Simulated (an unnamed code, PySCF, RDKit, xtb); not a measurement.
# Which structure has the formula C2H6AlFSi?, part 3 of 3

Task: start from the formula C2H6AlFSi, draw up candidate structures, narrow them down in stages, and characterise the one that lies lowest at 298.15 K.

xtb, the unnamed code and PySCF; isolated molecules.

## 16. Electronic excitations (TD-B3LYP/def2-SVPD)

An in-house driver calls PySCF's response routines at TD-B3LYP/def2-SVPD; it has no typed input.

Output:

```text
coarse grid: 10232 points
cycle   1  E = -711.1841899712  dE =  2.258e-01  |g| = 7.857e-01  |ddm| = 3.896e+00
cycle   2  E = -710.9919785022  dE =  1.922e-01  |g| = 1.269e+00  |ddm| = 1.904e+00
cycle   3  E = -711.3178551414  dE = -3.259e-01  |g| = 1.340e-01  |ddm| = 1.092e+00
cycle   4  E = -711.3211723736  dE = -3.317e-03  |g| = 4.450e-02  |ddm| = 1.542e-01
cycle   5  E = -711.3216496638  dE = -4.773e-04  |g| = 6.513e-03  |ddm| = 6.095e-02
cycle   6  E = -711.3216644987  dE = -1.483e-05  |g| = 1.295e-03  |ddm| = 1.329e-02
cycle   7  E = -711.3216650223  dE = -5.236e-07  |g| = 1.592e-04  |ddm| = 2.594e-03
final grid: 90072 points
cycle   8  E = -711.4193734349  dE = -1.697e-05  |g| = 4.515e-03  |ddm| = 3.593e-02
cycle   9  E = -711.4193663079  dE =  7.127e-06  |g| = 7.162e-03  |ddm| = 1.068e-02
cycle  10  E = -711.4193783711  dE = -1.206e-05  |g| = 5.200e-04  |ddm| = 6.583e-03
cycle  11  E = -711.4193784132  dE = -4.210e-08  |g| = 1.668e-04  |ddm| = 5.117e-04
cycle  12  E = -711.4193784191  dE = -5.876e-09  |g| = 2.001e-05  |ddm| = 1.829e-04
cycle  13  E = -711.4193784192  dE = -1.060e-10  |g| = 7.751e-06  |ddm| = 4.510e-05
converged SCF energy = -711.4193784192

Static polarisability (au): isotropic 74.389, principal 61.693 73.491 87.982

Singlet excitations
state   eV       nm        f      main configurations
  1   5.0745    244.3   0.00000   H->L 1.00
  2   5.6637    218.9   0.01809   H-1->L 0.99
  3   5.7972    213.9   0.01873   H->L+1 0.96
  4   6.2478    198.4   0.13778   H-1->L+1 0.96
  5   6.3130    196.4   0.00000   H-2->L 1.00
  6   6.7584    183.5   0.01097   H-2->L+1 0.97
  7   6.9438    178.6   0.09731   H->L+2 0.87
  8   6.9916    177.3   0.01129   H->L+3 0.97

Triplet excitations (Tamm-Dancoff, eV): 4.8206 5.1900 5.2058
```

The roots found:

| excited state | energy (eV) | strength |
| --- | --- | --- |
| 1 | 5.074 | 0.0000 |
| 2 | 5.664 | 0.0181 |
| 3 | 5.797 | 0.0187 |
| 4 | 6.248 | 0.1378 |
| 5 | 6.313 | 0.0000 |
| 6 | 6.758 | 0.0110 |
| 7 | 6.944 | 0.0973 |
| 8 | 6.992 | 0.0113 |

## 17. NMR shieldings (GIAO PBE0/pcSseg-1)

An in-house driver calls PySCF's response routines at GIAO PBE0/pcSseg-1; it has no typed input.

Output:

```text
coarse grid: 10232 points
cycle   1  E = -711.0526038870  dE =  2.382e-01  |g| = 7.544e-01  |ddm| = 3.020e+00
cycle   2  E = -710.9396604676  dE =  1.129e-01  |g| = 1.118e+00  |ddm| = 1.292e+00
cycle   3  E = -711.1659062021  dE = -2.262e-01  |g| = 1.041e-01  |ddm| = 7.725e-01
cycle   4  E = -711.1678556657  dE = -1.949e-03  |g| = 3.364e-02  |ddm| = 9.940e-02
cycle   5  E = -711.1681173122  dE = -2.616e-04  |g| = 4.226e-03  |ddm| = 3.438e-02
cycle   6  E = -711.1681220337  dE = -4.722e-06  |g| = 8.473e-04  |ddm| = 6.861e-03
final grid: 90072 points
cycle   7  E = -711.2021650410  dE = -1.971e-05  |g| = 6.285e-03  |ddm| = 1.463e-02
cycle   8  E = -711.2021568802  dE =  8.161e-06  |g| = 8.406e-03  |ddm| = 1.362e-02
cycle   9  E = -711.2021754753  dE = -1.860e-05  |g| = 6.236e-04  |ddm| = 7.732e-03
cycle  10  E = -711.2021755196  dE = -4.428e-08  |g| = 2.568e-04  |ddm| = 4.598e-04
cycle  11  E = -711.2021755290  dE = -9.435e-09  |g| = 3.044e-05  |ddm| = 1.536e-04
cycle  12  E = -711.2021755292  dE = -1.735e-10  |g| = 7.671e-06  |ddm| = 3.820e-05
converged SCF energy = -711.2021755292

GIAO shielding tensors (ppm)
atom      isotropic    diamagn.    paramagn.     s11        s22        s33       span
  0 C      172.318     257.104     -84.786    119.606    184.557    212.790     93.184
  1 C      172.320     258.800     -86.481    119.609    184.559    212.791     93.182
  2 Al     377.938     795.248    -417.310    310.948    380.379    442.489    131.541
  3 F      285.867     471.381    -185.514    182.053    272.811    402.737    220.683
  4 Si     409.770     879.423    -469.654    398.383    405.165    425.761     27.378
  5 H       30.369      31.896      -1.527     25.404     27.627     38.076     12.671
  6 H       30.367      29.794       0.573     25.413     27.633     38.057     12.644
  7 H       27.107      28.660      -1.553     23.637     24.900     32.784      9.147
  8 H       27.105      28.131      -1.026     23.634     24.896     32.784      9.149
  9 H       30.367      29.225       1.142     25.412     27.632     38.057     12.645
 10 H       30.369      31.325      -0.956     25.404     27.627     38.075     12.671
```

Isotropic shieldings (absolute, not shifts):

```
atoms  shielding (ppm)
   C1            172.3
   C2            172.3
  Al3            377.9
   F4            285.9
  Si5            409.8
   H6            30.37
   H7            30.37
   H8            27.11
   H9            27.10
  H10            30.37
  H11            30.37
```

## 18. The cation at the same geometry (PBE0/def2-TZVPD)

input.yaml

```yaml
basis:
  gaussian:
    orbitals: def2-TZVPD
crystal:
  periodic: [false, false, false]
  atoms:
    - {symbol: C, position_ang: [0.302922, -0.060376, 1.586175]}
    - {symbol: C, position_ang: [-2.170206, -0.788075, 0.356791]}
    - {symbol: Al, position_ang: [-0.299987, -1.405489, 0.277609]}
    - {symbol: F, position_ang: [0.474729, -2.603837, -0.571563]}
    - {symbol: Si, position_ang: [-1.530323, 0.502603, 1.623193]}
    - {symbol: H, position_ang: [1.007012, 0.699818, 1.227981]}
    - {symbol: H, position_ang: [0.683796, -0.436604, 2.542961]}
    - {symbol: H, position_ang: [-1.707269, 1.904203, 1.149414]}
    - {symbol: H, position_ang: [-2.151326, 0.341386, 2.968044]}
    - {symbol: H, position_ang: [-2.907828, -1.493303, 0.757558]}
    - {symbol: H, position_ang: [-2.590270, -0.358625, -0.560305]}
total_charge: 1
magnetization:
  spin_polarized: true
  initial_magnetization: 1
hamiltonian:
  xc: {name: PBE0}
```

On the command line:

```sh
$ dft run input.yaml --threads 2 --pin off --max-ram 4350MiB --events-out events.jsonl --progress --plain --runs-dir runs
```

Output (excerpt; [...] marks lines left out):

```text
Warning: RAYON_NUM_THREADS=2 ignored (pool sized by the plan → 2); use --threads N
Functional definition: PBE0
  name "PBE0"
[...]
1441 factors; their error is unknown
[...]
mean field -19346.76971613 eV, -710.9806733564 hartree, gradient 9.3e-6 eV, S^2 0.764161; 4 other end points of the search recorded, 0 dependent functions left out
reference -19346.76975777 eV, -710.9806748864 hartree; 27, 26 occupied and 227, 228 virtual orbitals, 1441 factors
Total energy: -19346.76975777 eV, -710.9806748864 hartree
```

It took 26 s on 2 threads of Arm Neoverse V2, shared host; peak memory 0.96 GiB.

Difference from the parent: 9.61 eV.

## 19. The anion at the same geometry (PBE0/def2-TZVPD)

input.yaml, as its differences from that of step 18:

```diff
@@ -1,4 +1 @@
-basis:
-  gaussian:
-    orbitals: def2-TZVPD
 crystal:
@@ -17,3 +14,7 @@
     - {symbol: H, position_ang: [-2.590270, -0.358625, -0.560305]}
-total_charge: 1
+basis:
+  gaussian:
+    orbitals: def2-TZVPD
+hamiltonian:
+  xc: {name: PBE0}
 magnetization:
@@ -21,3 +22,4 @@
   initial_magnetization: 1
-hamiltonian:
-  xc: {name: PBE0}
+scf:
+  lower_state_search: "off"
+total_charge: -1
```

On the command line:

```sh
$ dft run input.yaml --threads 2 --pin off --max-ram 4350MiB --events-out events.jsonl --progress --plain --runs-dir runs
```

Output (excerpt; [...] marks lines left out):

```text
Warning: RAYON_NUM_THREADS=2 ignored (pool sized by the plan → 2); use --threads N
Functional definition: PBE0
  name "PBE0"
[...]
1441 factors; their error is unknown
[...]
mean field -19355.99582818 eV, -711.3197267204 hartree, gradient 6.0e-6 eV, S^2 0.750667; 0 other end points of the search recorded, 0 dependent functions left out
reference -19355.99587850 eV, -711.3197285697 hartree; 28, 27 occupied and 226, 227 virtual orbitals, 1441 factors
Total energy: -19355.99587850 eV, -711.3197285697 hartree
Checks for a lower state left out: stability, starts, cluster_reference, orbital_swaps, neighbouring_geometries, increment
```

It took 13 s on 2 threads of Arm Neoverse V2, shared host; peak memory 0.85 GiB.

Parent less the species with the added electron: -0.38 eV. The extra electron isn't bound at this geometry, so the number measures the basis, not the molecule.

## 20. The triplet at the same geometry (PBE0/def2-TZVPD)

input.yaml, as its differences from that of step 19:

```diff
@@ -1 +1,4 @@
+basis:
+  gaussian:
+    orbitals: def2-TZVPD
 crystal:
@@ -14,12 +17,6 @@
     - {symbol: H, position_ang: [-2.590270, -0.358625, -0.560305]}
-basis:
-  gaussian:
-    orbitals: def2-TZVPD
+magnetization:
+  spin_polarized: true
+  initial_magnetization: 2
 hamiltonian:
   xc: {name: PBE0}
-magnetization:
-  spin_polarized: true
-  initial_magnetization: 1
-scf:
-  lower_state_search: "off"
-total_charge: -1
```

On the command line:

```sh
$ dft run input.yaml --threads 2 --pin off --max-ram 4350MiB --events-out events.jsonl --progress --plain --runs-dir runs
```

Output (excerpt; [...] marks lines left out):

```text
Warning: RAYON_NUM_THREADS=2 ignored (pool sized by the plan → 2); use --threads N
Functional definition: PBE0
  name "PBE0"
[...]
1441 factors; their error is unknown
[...]
mean field -19351.55966923 eV, -711.1567008861 hartree, gradient 1.5e-5 eV, S^2 2.004940; 6 other end points of the search recorded, 0 dependent functions left out
reference -19351.55971767 eV, -711.1567026662 hartree; 28, 26 occupied and 226, 228 virtual orbitals, 1441 factors
Total energy: -19351.55971767 eV, -711.1567026662 hartree
```

Run time: 50 s. Hardware: 2 threads of Arm Neoverse V2, shared host; peak memory 1.3 GiB.

It lies 4.82 eV above the singlet.

## 21. What came out

The summary covers parts 1 to 3.

| quantity | value |
| --- | --- |
| lowest structure found | [F][Al]1[CH2][SiH2][CH2]1 ‡, singlet, C2v |
| next finalist | C/[SiH]=[CH]\[AlH][F], singlet, 19.9 kcal/mol higher in G |
| share at equilibrium, among the finalists | 100.0 % |
| funnel | 157 starts, 143 minima at GFN2-xTB, 20 screening runs, 4 rescued, 3 relaxed, 3 ranked |
| harmonic wavenumbers, lowest and highest (B3LYP/6-31G*) | 28 and 3120 cm⁻¹ |
| rotational constants, same geometry | 0.2325, 0.06564, 0.05318 cm⁻¹ |
| dipole moment (PBE0/def2-TZVPD) | 0.95 D |
| HOMO energy (PBE0/def2-TZVPD) | -7.67 eV |
| LUMO energy (PBE0/def2-TZVPD) | -0.93 eV |
| HOMO–LUMO gap (PBE0/def2-TZVPD) | 6.73 eV |
| lowest excitation (TD-B3LYP/def2-SVPD) | 5.07 eV (f = 0.000) |
| strongest of the states computed, same level | 6.25 eV (f = 0.138) |
| lowest triplet excitation, same level, Tamm-Dancoff | 4.82 eV |
| vertical ionisation energy | 9.61 eV |
| vertical electron affinity | -0.38 eV (unbound: the value depends on the basis) |
| vertical triplet less singlet | +4.82 eV |

The lowest structure found is `[F][Al]1[CH2][SiH2][CH2]1` ‡. The margin of 19.9 kcal/mol over the next finalist is beyond the usual error of the last level; it says nothing of structures that weren't ranked. HF/STO-3G, r2SCAN-D4/def2-SVP, B3LYP/6-31G*, HF/def2-SVP and MP2/def2-SVP already put its bonding pattern lowest among the structures in one piece; GFN2-xTB favours the singlet [CH2][CH][SiH][AlH2][F] ‡ (c413b, not a finalist). 25 minima inside the window were never screened. The search is not exhaustive (a finite list of starts, one conformer a finalist), so a lower isomer can't be ruled out. Patterns outside the rules of the enumeration were met only by chance.

‡ marks the bonded skeleton alone, with all bonds drawn single: no Lewis structure was assigned that passes a check against the bond lengths.
